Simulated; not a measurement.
**C2H7PSi: vertical energies of changing the electron count from a Python script**

What does it cost to change the electron count of C2H7PSi? A script is to give vertical energies of changing the electron count; the system is C2H7PSi. SMILES: C=C[SiH2]P.

All numbers are computed with an electronic-structure code through its Python package. Level of theory: PBE0+D4/def2-SVPD.

## (1) The structure

Bond lengths: C1–C2 1.333 Å, C2–Si3 1.848 Å, Si3–P4 2.209 Å, C1–H5 1.086 Å, C1–H6 1.085 Å, C2–H7 1.085 Å, Si3–H8 1.470 Å, Si3–H9 1.470 Å, P4–H10 1.453 Å, P4–H11 1.452 Å. Angles (14 of 15 angles, heavy atoms first): C1–C2–Si3 121.2°, C2–Si3–P4 109.9°, C1–C2–H7 119.9°, Si3–C2–H7 118.9°, C2–C1–H5 121.1°, C2–C1–H6 120.0°, C2–Si3–H8 109.2°, C2–Si3–H9 109.6°, P4–Si3–H8 109.1°, P4–Si3–H9 109.6°, Si3–P4–H10 93.7°, Si3–P4–H11 94.1°, H5–C1–H6 118.9°, H8–Si3–H9 109.4°.

The script holds or builds the structure itself.

## (2) The script

c2h7psi_ip.py

```python
"""Vertical ionisation energy and electron affinity of C2H7PSi."""

import dft as az
from ase import Atoms


def total_energy(molecule, charge=0, unpaired=0):
    calc = (
        molecule.calculation()
        .basis(gaussian="def2-SVPD")
        .functional("PBE0", dispersion="d4")
    )
    if charge:
        calc = calc.charge(charge)
    if unpaired:
        calc = calc.spin("collinear", total=unpaired)
    report = calc.run().report
    if report["published_state_doubts"]:
        print("  doubts:", report["published_state_doubts"])
    return report["free_energy_ev"]

atoms = Atoms(["C", "C", "Si", "P", "H", "H", "H", "H", "H", "H", "H"], positions=[
    [-1.3917, 0.7666, -0.6454],
    [-0.9789, 0.198, 0.4876],
    [0.3755, -1.0587, 0.4908],
    [2.2572, -0.14, -0.2125],
    [-0.9427, 0.5075, -1.5993],
    [-2.1913, 1.4998, -0.6237],
    [-1.4477, 0.4662, 1.4287],
    [0.5665, -1.559, 1.8601],
    [0.0118, -2.1769, -0.392],
    [2.0897, 1.0516, 0.6013],
    [1.6517, 0.445, -1.3957],
])
molecule = az.Crystal.molecule_from_ase(atoms)

# total-energy differences at one geometry
parent = total_energy(molecule, 0, 0)
cation = total_energy(molecule, 1, 1)
print(f"E(N)   = {parent:.5f} eV")
print(f"E(N-1) = {cation:.5f} eV  (1 unpaired)")
print(f"vertical ionisation energy {cation - parent:.3f} eV")
anion = total_energy(molecule, -1, 1)
print(f"E(N+1) = {anion:.5f} eV  (1 unpaired)")
print(f"vertical electron affinity {parent - anion:.3f} eV" + ("" if anion < parent else " (unbound in this basis)"))
print(f"fundamental gap IP - EA = {cation + anion - 2 * parent:.3f} eV")
```

## (3) The calls as engine input

The package turns the script's settings into the engine's input (first run):

```yaml
crystal:
  periodic: [false, false, false]
  atoms:
    - { symbol: C, position_ang: [-1.3917, 0.7666, -0.6454] }
    - { symbol: C, position_ang: [-0.9789, 0.198, 0.4876] }
    - { symbol: Si, position_ang: [0.3755, -1.0587, 0.4908] }
    - { symbol: P, position_ang: [2.2572, -0.14, -0.2125] }
    - { symbol: H, position_ang: [-0.9427, 0.5075, -1.5993] }
    - { symbol: H, position_ang: [-2.1913, 1.4998, -0.6237] }
    - { symbol: H, position_ang: [-1.4477, 0.4662, 1.4287] }
    - { symbol: H, position_ang: [0.5665, -1.559, 1.8601] }
    - { symbol: H, position_ang: [0.0118, -2.1769, -0.392] }
    - { symbol: H, position_ang: [2.0897, 1.0516, 0.6013] }
    - { symbol: H, position_ang: [1.6517, 0.445, -1.3957] }
basis:
  gaussian:
    orbitals: def2-SVPD
hamiltonian:
  xc: pbe0
  dispersion: d4
```

## (4) Launch

The run is started by

```console
> python c2h7psi_ip.py
```

Standard output:

```text
E(N)   = -19337.63290 eV
E(N-1) = -19328.55351 eV  (1 unpaired)
vertical ionisation energy 9.079 eV
E(N+1) = -19336.76677 eV  (1 unpaired)
vertical electron affinity -0.866 eV (unbound in this basis)
fundamental gap IP - EA = 9.946 eV
```

It took 35 s on 1 thread of Intel Xeon Platinum 8375C at 2.90GHz (Ice Lake), shared host; peak memory 0.48 GiB.

## (5) Inputs of later runs

The engine's inputs for the other runs:

Run 2, against run 1:

```diff
@@ -20,0 +21,4 @@
+magnetization:
+  spin_polarized: true
+  initial_magnetization: 1.0
+total_charge: 1.0
```

Run 3, against run 1:

```diff
@@ -20,0 +21,4 @@
+magnetization:
+  spin_polarized: true
+  initial_magnetization: 1.0
+total_charge: -1.0
```

Lines on the test bed's own set-up are left out of the output.

## (6) Run by run

From the records of these 3 runs:

| run | system | unpaired or total moment | energy (eV) | <S²> | SCF cycles | CPU time (s) |
| --- | --- | --- | --- | --- | --- | --- |
| 1 | C2H7PSi | not set | -19337.6329 | 0.00 | 17 | 4.2 |
| 2 | C2H7PSi, charge +1 | 1 | -19328.5535 | 0.76 | 27 | 13 |
| 3 | C2H7PSi, charge -1 | 1 | -19336.7668 | 0.75 | 44 | 16 |

Totals carry meaning only in balanced differences at one level of theory.

## (7) Results

```
                  quantity      value
vertical ionisation energy   9.079 eV
vertical electron affinity  -0.866 eV
             runs compared          3
```

In words: The ionisation energy is a difference of two total energies at the neutral geometry. The added electron isn't bound in this basis, so the negative affinity reflects the basis as much as the molecule. At this unrelaxed geometry removing an electron costs 9.08 eV and an added one is unbound in this basis (by 0.87 eV). The geometry is a force-field or estimated start, not a minimum of this method, and the basis set is short of its limit. All parts are taken at fixed geometry, without zero-point energy. At an unrelaxed start these energies can be a whole eV from those at the minimum, and a small affinity can change sign. A negative electron affinity means that the anion is unbound here; its size hangs on the basis and tends to about zero as the basis grows, and so does its part in any gap built on it.
